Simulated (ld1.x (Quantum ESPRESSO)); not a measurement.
# How the rcutus of the f waves shapes an ultrasoft potential for No

One potential is built and tested. Then the rcutus of the f waves is changed, to learn what it costs or gains.

The numbers are computed with ld1.x (Quantum ESPRESSO) 7.5 (PBE, fully relativistic, spin-unpolarised reference atom).

2 further runs of the same task are left out: 2 that didn't finish.

### Step 1. Settings

The settings as typed:

| Quantity | Value |
| --- | --- |
| element | nobelium (No, Z = 102) |
| type | ultrasoft |
| frozen core | [Xe] 4f14 5d10 |
| valence charge | 24 |
| reference configuration | 5f14 6s2 6p6 7s2 7p0 |
| partial waves | 6s (bound): rcut 1.55, rcutus 2.10 bohr; 7s (bound): rcut 1.55, rcutus 2.10 bohr; 6p (bound): rcut 2.70, rcutus 3.10 bohr; 7p (bound, empty): rcut 2.70, rcutus 3.10 bohr; 5f (bound): rcut 1.20, rcutus 1.36 bohr; 5f channel at 4.2 Ry: rcut 1.20, rcutus 1.36 bohr; 6d channel at 0.05 Ry: rc 2.75 bohr |
| local potential | the d channel |
| core correction | not asked for |
| augmentation charge | PSQ, radius 1.35 bohr |

An earlier all-electron run gives the scale for the radii.

All-electron outer shells of the reference configuration (PBE, scalar-relativistic, ld1.x):

```json
{"shell": "5d", "level (eV)": "-146.50", "outermost node (bohr)": "0.36", "outermost maximum (bohr)": "0.65"}
{"shell": "6s", "level (eV)": "-64.01", "outermost node (bohr)": "0.64", "outermost maximum (bohr)": "1.09"}
{"shell": "6p", "level (eV)": "-25.60", "outermost node (bohr)": "0.73", "outermost maximum (bohr)": "1.35"}
{"shell": "5f", "level (eV)": "-5.78", "outermost node (bohr)": "0.36", "outermost maximum (bohr)": "0.79"}
{"shell": "7s", "level (eV)": "-4.13", "outermost node (bohr)": "1.45", "outermost maximum (bohr)": "3.12"}
{"shell": "7p", "level (eV)": "-0.79", "outermost node (bohr)": "1.95", "outermost maximum (bohr)": "5.08"}
{"shell": "6d", "level (eV)": "-0.25", "outermost node (bohr)": "0.88", "outermost maximum (bohr)": "2.52"}
```

### Step 2. Generation of the first potential

File No.in:

```
 &input
   title='No', zed=102., rel=2, dft='PBE', iswitch=3,
   config='[Rn] 5f14 6d-2 7s2 7p0', rel_dist='average',
   nld=7, rlderiv=3.35, eminld=-7.0, emaxld=5.0, deld=0.02
 /
 &inputp
   pseudotype=3, tm=.true., lloc=2,
   nlcc=.false.,
   which_augfun='PSQ', rmatch_augfun=1.35,
   file_pseudopw='No.UPF', file_wfcaegen='ae.wfc', file_wfcncgen='nc.wfc', file_beta='beta', file_chi='chi', file_wfcusgen='us.wfc'
 /
7
6S  1  0   2.00   0.00  1.55  2.10  0.0
7S  2  0   2.00   0.00  1.55  2.10  0.0
6P  2  1   6.00   0.00  2.70  3.10  0.0
7P  3  1   0.00   0.00  2.70  3.10  0.0
5F  4  3  14.00   0.00  1.20  1.36  0.0
5F  4  3   0.00   4.20  1.20  1.36  0.0
6D  3  2  -2.00   0.05  2.75  2.75  0.0
 &test
   configts(1)='5f14 6s2 6p6 7s2 7p0'
 /
```

Started as:

```console
$ ld1.x < No.in > No.out
```

The output, No.out (without the banner and most projector matrices):

```text
     Program LD1 v.7.5
 classical turning point too close to mesh           7           0          -1
 classical turning point too close to mesh           7           1           1
 classical turning point too close to mesh           7           1          -2
 state nlj           5           3   2.5000000000000000       not converged
 state nlj           5           3   3.5000000000000000       not converged
 state nlj           6           1   1.5000000000000000       not converged
 state nlj           5           3   2.5000000000000000       not converged
 state nlj           5           3   3.5000000000000000       not converged
 state nlj           7           0  0.50000000000000000       not converged
 state nlj           7           1  0.50000000000000000       not converged
 state nlj           7           1   1.5000000000000000       not converged
 classical turning point too close to mesh           7           1          -2
     --------------------------- All-electron run ----------------------------

     No
     dirac relativistic calculation

     atomic number is102.00
     dft =PBE   lsd =0 sic =0 latt =0  beta=0.20 tr2=1.0E-14
     Exchange-correlation= PBE
                           (   1   4   3   4   0   0   0)
     mesh =1299 r(mesh) =  99.48702 a.u. xmin = -7.00 dx = 0.01250
     1 Ry =  13.60569312 eV, c = 137.03599908

     n l j   nl                  e(Ry)          e(Ha)          e(eV)
     Spin orbit split results
     1 0 0.5 1S 1( 2.00)    -11024.7376     -5512.3688   -149999.1967
     2 0 0.5 2S 1( 2.00)     -2144.3975     -1072.1987    -29176.0140
     2 1 0.5 2P 1( 2.00)     -2072.6521     -1036.3261    -28199.8689
     2 1 1.5 2P 1( 4.00)     -1594.9198      -797.4599    -21699.9896
     3 0 0.5 3S 1( 2.00)      -558.0358      -279.0179     -7592.4643
     3 1 0.5 3P 1( 2.00)      -525.7756      -262.8878     -7153.5419
     3 1 1.5 3P 1( 4.00)      -412.7279      -206.3640     -5615.4497
     4 0 0.5 4S 1( 2.00)      -150.0750       -75.0375     -2041.8748
     4 1 0.5 4P 1( 2.00)      -135.1805       -67.5902     -1839.2241
     4 1 1.5 4P 1( 4.00)      -104.2185       -52.1093     -1417.9652
     3 2 1.5 3D 1( 4.00)      -364.5133      -182.2566     -4959.4561
     3 2 2.5 3D 1( 6.00)      -343.2018      -171.6009     -4669.4989
     5 0 0.5 5S 1( 2.00)       -34.6202       -17.3101      -471.0312
     5 1 0.5 5P 1( 2.00)       -28.4329       -14.2164      -386.8489
     5 1 1.5 5P 1( 4.00)       -20.2836       -10.1418      -275.9725
     4 2 1.5 4D 1( 4.00)       -81.4687       -40.7344     -1108.4385
     4 2 2.5 4D 1( 6.00)       -76.0538       -38.0269     -1034.7646
     6 0 0.5 6S 1( 2.00)        -4.6733        -2.3367       -63.5839
     5 2 1.5 5D 1( 4.00)       -11.4263        -5.7131      -155.4622
     5 2 2.5 5D 1( 6.00)       -10.2345        -5.1172      -139.2470
     4 3 2.5 4F 1( 6.00)       -46.0751       -23.0375      -626.8833
     4 3 3.5 4F 1( 8.00)       -44.5532       -22.2766      -606.1765
     6 1 0.5 6P 1( 2.00)        -2.8370        -1.4185       -38.5997
     6 1 1.5 6P 1( 4.00)        -1.6243        -0.8122       -22.0998
     5 3 2.5 5F 1( 6.00)        -0.5082        -0.2541        -6.9144
     5 3 3.5 5F 1( 8.00)        -0.3370        -0.1685        -4.5856
     7 0 0.5 7S 1( 2.00)        -0.3050        -0.1525        -4.1494
     7 1 0.5 7P 1( 0.00)        -0.0934        -0.0467        -1.2704
     7 1 1.5 7P 1( 0.00)        -0.0491        -0.0246        -0.6685
     Averaged results
     1 0     1S 1( 2.00)    -11024.7376     -5512.3688   -149999.1967
     2 0     2S 1( 2.00)     -2144.3975     -1072.1987    -29176.0140
     2 1     2P 1( 6.00)     -1754.1639      -877.0820    -23866.6160
     3 0     3S 1( 2.00)      -558.0358      -279.0179     -7592.4643
     3 1     3P 1( 6.00)      -450.4105      -225.2053     -6128.1471
     4 0     4S 1( 2.00)      -150.0750       -75.0375     -2041.8748
     4 1     4P 1( 6.00)      -114.5392       -57.2696     -1558.3848
     3 2     3D 1(10.00)      -351.7264      -175.8632     -4785.4818
     5 0     5S 1( 2.00)       -34.6202       -17.3101      -471.0312
     5 1     5P 1( 6.00)       -23.0000       -11.5000      -312.9313
     4 2     4D 1(10.00)       -78.2198       -39.1099     -1064.2342
     6 0     6S 1( 2.00)        -4.6733        -2.3367       -63.5839
     5 2     5D 1(10.00)       -10.7112        -5.3556      -145.7331
     4 3     4F 1(14.00)       -45.2054       -22.6027      -615.0508
     6 1     6P 1( 6.00)        -2.0285        -1.0143       -27.5998
     5 3     5F 1(14.00)        -0.4104        -0.2052        -5.5837
     6 2     6D 1( 0.00)        -0.1830        -0.0915        -2.4896
     7 0     7S 1( 2.00)        -0.3050        -0.1525        -4.1494
     7 1     7P 1( 0.00)        -0.0639        -0.0319        -0.8692

     final scf error:  8.8E-15 reached in  40 iterations

     Etot =  -73624.164278 Ry,  -36812.082139 Ha,-1001707.785598 eV

     Ekin =   97074.285781 Ry,   48537.142891 Ha, 1320762.942470 eV
     Encl = -196571.320535 Ry,  -98285.660267 Ha,-2674489.063980 eV
     Eh   =   27041.335699 Ry,   13520.667850 Ha,  367916.115161 eV
     Exc  =   -1168.465223 Ry,    -584.232612 Ha,  -15897.779249 eV

     normalization and overlap integrals

     s(1S/1S) =  1.000000  <r> =   0.0116  <r2> =    0.0002  r(max) =   0.0066
     s(2S/2S) =  1.000000  <r> =   0.0477  <r2> =    0.0028  r(max) =   0.0408
     s(2P/2P) =  1.000000  <r> =   0.0380  <r2> =    0.0019  r(max) =   0.0291
     s(2P/2P) =  1.000000  <r> =   0.0497  <r2> =    0.0030  r(max) =   0.0388
     s(3S/3S) =  1.000000  <r> =   0.1251  <r2> =    0.0181  r(max) =   0.1165
     s(3P/3P) =  1.000000  <r> =   0.1168  <r2> =    0.0161  r(max) =   0.1081
     s(3P/3P) =  1.000000  <r> =   0.1377  <r2> =    0.0221  r(max) =   0.1271
     s(4S/4S) =  1.000000  <r> =   0.2695  <r2> =    0.0822  r(max) =   0.2592
     s(4P/4P) =  1.000000  <r> =   0.2665  <r2> =    0.0810  r(max) =   0.2528
     s(4P/4P) =  1.000000  <r> =   0.3060  <r2> =    0.1064  r(max) =   0.2938
     s(3D/3D) =  1.000000  <r> =   0.1180  <r2> =    0.0164  r(max) =   0.0978
     s(3D/3D) =  1.000000  <r> =   0.1240  <r2> =    0.0179  r(max) =   0.1028
     s(5S/5S) =  1.000000  <r> =   0.5454  <r2> =    0.3329  r(max) =   0.5221
     s(5P/5P) =  1.000000  <r> =   0.5611  <r2> =    0.3539  r(max) =   0.5353
     s(5P/5P) =  1.000000  <r> =   0.6439  <r2> =    0.4657  r(max) =   0.6065
     s(4D/4D) =  1.000000  <r> =   0.2991  <r2> =    0.1031  r(max) =   0.2794
     s(4D/4D) =  1.000000  <r> =   0.3103  <r2> =    0.1107  r(max) =   0.2901
     s(6S/6S) =  1.000000  <r> =   1.2069  <r2> =    1.6310  r(max) =   1.0915
     s(5D/5D) =  1.000000  <r> =   0.7008  <r2> =    0.5581  r(max) =   0.6457
     s(5D/5D) =  1.000000  <r> =   0.7289  <r2> =    0.6039  r(max) =   0.6620
     s(4F/4F) =  1.000000  <r> =   0.2921  <r2> =    0.0990  r(max) =   0.2405
     s(4F/4F) =  1.000000  <r> =   0.2974  <r2> =    0.1025  r(max) =   0.2435
     s(6P/6P) =  1.000000  <r> =   1.3485  <r2> =    2.0538  r(max) =   1.1913
     s(6P/6P) =  1.000000  <r> =   1.6556  <r2> =    3.1144  r(max) =   1.4191
     s(5F/5F) =  1.000000  <r> =   1.0393  <r2> =    1.3477  r(max) =   0.7788
     s(5F/5F) =  1.000000  <r> =   1.0882  <r2> =    1.5030  r(max) =   0.7985
     s(7S/7S) =  1.000000  <r> =   3.7587  <r2> =   16.1654  r(max) =   3.1190
     s(7P/7P) =  1.000000  <r> =   5.3656  <r2> =   33.6628  r(max) =   4.2103
     s(7P/7P) =  1.000000  <r> =   6.7763  <r2> =   53.7122  r(max) =   5.3389

     ------------------------ End of All-electron run ------------------------

     --------------------- Generating US pseudopotential ---------------------

      Generating local pot.: lloc=2, j= 1.50, matching radius rcloc =   2.7500

      Generating local pot.: lloc=2, j= 2.50, matching radius rcloc =   2.7500

     Fully relativistic calculation: |psi|^2

     Wfc 6S LC norm =  0.99956261 SC norm =  0.00043739 missing  0.00000000

     Wfc 7S LC norm =  0.99996217 SC norm =  0.00003618 missing  0.00000164

     Wfc 6P LC norm =  0.99965351 SC norm =  0.00034649 missing  0.00000001

     Wfc 6P LC norm =  0.99977444 SC norm =  0.00022542 missing  0.00000014

     Wfc 7P LC norm =  0.99998346 SC norm =  0.00001633 missing  0.00000021

     Wfc 7P LC norm =  0.99998965 SC norm =  0.00000866 missing  0.00000169

     Wfc 5F LC norm =  0.99941786 SC norm =  0.00058213 missing  0.00000000

     Wfc 5F LC norm =  0.99945439 SC norm =  0.00054550 missing  0.00000011
      Wfc-us  6S rcutus= 2.117  Estimated cut-off energy=    12.70 Ry
      Wfc-us  7S rcutus= 2.117  Estimated cut-off energy=    25.62 Ry
      Wfc-us  6P rcutus= 3.080  Estimated cut-off energy=     9.63 Ry
      Wfc-us  6P rcutus= 3.080  Estimated cut-off energy=     9.22 Ry
      Wfc-us  7P rcutus= 3.080  Estimated cut-off energy=     7.40 Ry
      Wfc-us  7P rcutus= 3.080  Estimated cut-off energy=    17.28 Ry
      Wfc-us  5F rcutus= 1.350  Estimated cut-off energy=    87.31 Ry
      Wfc-us  5F rcutus= 1.350  Estimated cut-off energy=    87.05 Ry
      Wfc-us  5F rcutus= 1.350  Estimated cut-off energy=   145.56 Ry
      Wfc-us  5F rcutus= 1.350  Estimated cut-off energy=   143.78 Ry

      Problem with multipole  4  1: 10  3 l3=  4     -0.0000195

     Q pseudized with Bessel functions
     Expected ecutrho=     310.5402 due to l1=  3   l2=  3

     ------------------- End of pseudopotential generation -------------------

 classical turning point too close to mesh           7           0          -1
 classical turning point too close to mesh           7           1           1
 classical turning point too close to mesh           7           1          -2
 state nlj           5           3   2.5000000000000000       not converged
 state nlj           5           3   3.5000000000000000       not converged
 state nlj           6           1   1.5000000000000000       not converged
 state nlj           5           3   2.5000000000000000       not converged
 state nlj           5           3   3.5000000000000000       not converged
 state nlj           7           0  0.50000000000000000       not converged
 state nlj           7           1  0.50000000000000000       not converged
 state nlj           7           1   1.5000000000000000       not converged
 classical turning point too close to mesh           7           1          -2
     [... the all-electron block is printed once more ...]


     Computing logarithmic derivative in   3.34109

       Warning: n=3, l=1 expected 1 nodes, found 0
       Setting wfc to zero for this iteration
       (This warning will only be printed once per wavefunction)

       Zero norm: self consistency problem; state:  7 (l=  1, j=0.5)
     Computing logarithmic derivative in   3.34109
     Computing the partial wave expansion
     R is outside the sphere for l=    0 j= 0.50
     R is outside the sphere for l=    0 j= 0.50
     R is outside the sphere for l=    1 j= 0.50
     R is outside the sphere for l=    1 j= 0.50
     R is outside the sphere for l=    1 j= 1.50
     R is outside the sphere for l=    1 j= 1.50
       no projector for channel:   2
       no projector for channel:   2
     R is outside the sphere for l=    3 j= 2.50
     R is outside the sphere for l=    3 j= 2.50
     R is outside the sphere for l=    3 j= 3.50
     R is outside the sphere for l=    3 j= 3.50

     ---------------------- Testing the pseudopotential ----------------------

     No
     dirac relativistic calculation

     atomic number is102.00   valence charge is 24.00
     dft =PBE   lsd =0 sic =0 latt =0  beta=0.20 tr2=1.0E-14
     mesh =1299 r(mesh) =  99.48702 xmin = -7.00 dx = 0.01250

     n l  j  nl             e AE (Ry)       e PS (Ry)    De AE-PS (Ry)
     4 3 2.5 5F   1( 6.00)       -0.50820       -0.50820        0.00000
     4 3 3.5 5F   1( 8.00)       -0.33704       -0.33704        0.00000
     1 0 0.5 6S   1( 2.00)       -4.67333       -4.67333        0.00000
     2 1 0.5 6P   1( 2.00)       -2.83703       -2.83703        0.00000
     2 1 1.5 6P   1( 4.00)       -1.62430       -1.62431        0.00000
     2 0 0.5 7S   1( 2.00)       -0.30497       -0.30497        0.00000
     3 1 0.5 7P   1( 0.00)       -0.09337       -0.09337        0.00000
     3 1 1.5 7P   1( 0.00)       -0.04914       -0.04914       -0.00000

     eps = 5.2E-18  iter =  4

     Etot =  -73624.164278 Ry,  -36812.082139 Ha,-1001707.785598 eV
     Etotps =  -408.521691 Ry,    -204.260846 Ha,   -5558.220766 eV

     Ekin =     145.734399 Ry,      72.867199 Ha,    1982.817504 eV
     Encl =    -837.253863 Ry,    -418.626932 Ha,  -11391.419130 eV
     Ehrt =     391.609998 Ry,     195.804999 Ha,    5328.125455 eV
     Ecxc =     -35.789818 Ry,     -17.894909 Ha,    -486.945280 eV
     Epseu=     -72.822406 Ry,     -36.411203 Ha,    -990.799315 eV

     ---------------------- End of pseudopotential test ----------------------
```

Wall time 2.5 s (1 thread, shared host). (Generation and the later configuration tests together.)

### Step 3. Configuration tests

File No.test.in:

```
 &input
   title='No', zed=102., rel=2, dft='PBE', iswitch=2,
   config='[Rn] 5f14 6d-2 7s2 7p0', rel_dist='average'
 /
 &test
   file_pseudo='No.UPF', nconf=8,
   configts(1)='5f14 6s2 6p6 7s2 7p0',
   configts(2)='5f14 6s2 6p6 7s1 7p0',
   configts(3)='5f14 6s2 6p6 7s0 7p0',
   configts(4)='5f13 6s2 6p6 7s0 7p0',
   configts(5)='5f14 6s2 6p6 7s0 7p1',
   configts(6)='5f13 6s2 6p6 7s2 7p0',
   configts(7)='5f14 6s2 6p6 7s1.5 7p0',
   configts(8)='5f14 6s2 6p6 7s1 7p1'
 /
```

Started as:

```console
$ ld1.x < No.test.in > No.test.out
```

No.test.out, the pseudopotential blocks, each with the warnings that came before it:

```text
     Warning: n=3, l=1 expected 1 nodes, found 0
     ---------------------- Testing the pseudopotential ----------------------

     No
     dirac relativistic calculation

     atomic number is102.00   valence charge is 24.00
     dft =PBE   lsd =0 sic =0 latt =0  beta=0.20 tr2=1.0E-14
     mesh =1299 r(mesh) =  99.48702 xmin = -7.00 dx = 0.01250

     n l  j  nl             e AE (Ry)       e PS (Ry)    De AE-PS (Ry)
     4 3 2.5 5F   1( 6.00)       -0.50820       -0.50820        0.00000
     4 3 3.5 5F   1( 8.00)       -0.33704       -0.33704        0.00000
     1 0 0.5 6S   1( 2.00)       -4.67333       -4.67333        0.00000
     2 1 0.5 6P   1( 2.00)       -2.83703       -2.83703        0.00000
     2 1 1.5 6P   1( 4.00)       -1.62430       -1.62431        0.00000
     2 0 0.5 7S   1( 2.00)       -0.30497       -0.30497        0.00000
     3 1 0.5 7P   1( 0.00)       -0.09337       -0.09337        0.00000
     3 1 1.5 7P   1( 0.00)       -0.04914       -0.04914       -0.00000

     eps = 5.2E-18  iter =  4

     Etot =  -73624.164278 Ry,  -36812.082139 Ha,-1001707.785598 eV
     Etotps =  -408.521691 Ry,    -204.260846 Ha,   -5558.220766 eV

     Ekin =     145.734399 Ry,      72.867199 Ha,    1982.817504 eV
     Encl =    -837.253863 Ry,    -418.626932 Ha,  -11391.419130 eV
     Ehrt =     391.609998 Ry,     195.804999 Ha,    5328.125455 eV
     Ecxc =     -35.789818 Ry,     -17.894909 Ha,    -486.945280 eV
     Epseu=     -72.822406 Ry,     -36.411203 Ha,    -990.799315 eV

     ---------------------- End of pseudopotential test ----------------------

     ---------------------- Testing the pseudopotential ----------------------

     No
     [...]
     n l  j  nl             e AE (Ry)       e PS (Ry)    De AE-PS (Ry)
     4 3 2.5 5F   1( 6.00)       -1.02259       -1.02441        0.00182
     4 3 3.5 5F   1( 8.00)       -0.85111       -0.85287        0.00176
     1 0 0.5 6S   1( 2.00)       -5.19075       -5.19229        0.00153
     2 1 0.5 6P   1( 2.00)       -3.35462       -3.35598        0.00136
     2 1 1.5 6P   1( 4.00)       -2.13899       -2.14002        0.00103
     2 0 0.5 7S   1( 1.00)       -0.72122       -0.72141        0.00020
     3 1 0.5 7P   1( 0.00)       -0.44839       -0.44839        0.00000
     3 1 1.5 7P   1( 0.00)       -0.36059       -0.36357        0.00299

     eps = 4.6E-15  iter = 11

     Etot =  -73623.656248 Ry,  -36811.828124 Ha,-1001700.873497 eV
     Etotps =  -408.013594 Ry,    -204.006797 Ha,   -5551.307747 eV
     dEtot_ae =       0.508030 Ry
     dEtot_ps =       0.508097 Ry,   Delta E=      -0.000067 Ry

     [...]
     ---------------------- End of pseudopotential test ----------------------

     ---------------------- Testing the pseudopotential ----------------------

     No
     [...]
     n l  j  nl             e AE (Ry)       e PS (Ry)    De AE-PS (Ry)
     4 3 2.5 5F   1( 6.00)       -1.61670       -1.62462        0.00792  !
     4 3 3.5 5F   1( 8.00)       -1.44468       -1.45226        0.00758  !
     1 0 0.5 6S   1( 2.00)       -5.78913       -5.79427        0.00514  !
     2 1 0.5 6P   1( 2.00)       -3.95203       -3.95655        0.00452
     2 1 1.5 6P   1( 4.00)       -2.72940       -2.73288        0.00348
     2 0 0.5 7S   1( 0.00)       -1.18834       -1.18953        0.00119
     3 1 0.5 7P   1( 0.00)       -0.85347       -0.85347        0.00000
     3 1 1.5 7P   1( 0.00)       -0.71426       -0.73502        0.02076  !

     eps = 2.5E-16  iter = 11

     Etot =  -73622.703646 Ry,  -36811.351823 Ha,-1001687.912689 eV
     Etotps =  -407.060389 Ry,    -203.530194 Ha,   -5538.338731 eV
     dEtot_ae =       1.460632 Ry
     dEtot_ps =       1.461303 Ry,   Delta E=      -0.000671 Ry

     [...]
     ---------------------- End of pseudopotential test ----------------------
```

5 tests gave no usable energy difference (5f13 6s2 6p6 7s0 7p0; 5f14 6s2 6p6 7s0 7p1; 5f13 6s2 6p6 7s2 7p0; 5f14 6s2 6p6 7s1.5 7p0; others); the test run stopped with "negative rho".

The tests as a table, with energies relative to 5f14 6s2 6p6 7s2 7p0.

```tsv
valence configuration	charge	ΔE all-electron (eV)	error AE − PS (meV)
5f14 6s2 6p6 7s1 7p0	+1	6.912	-0.9
5f14 6s2 6p6 7s0 7p0	+2	19.873	-9.1
```

(Part 1 of 2 ends here.)
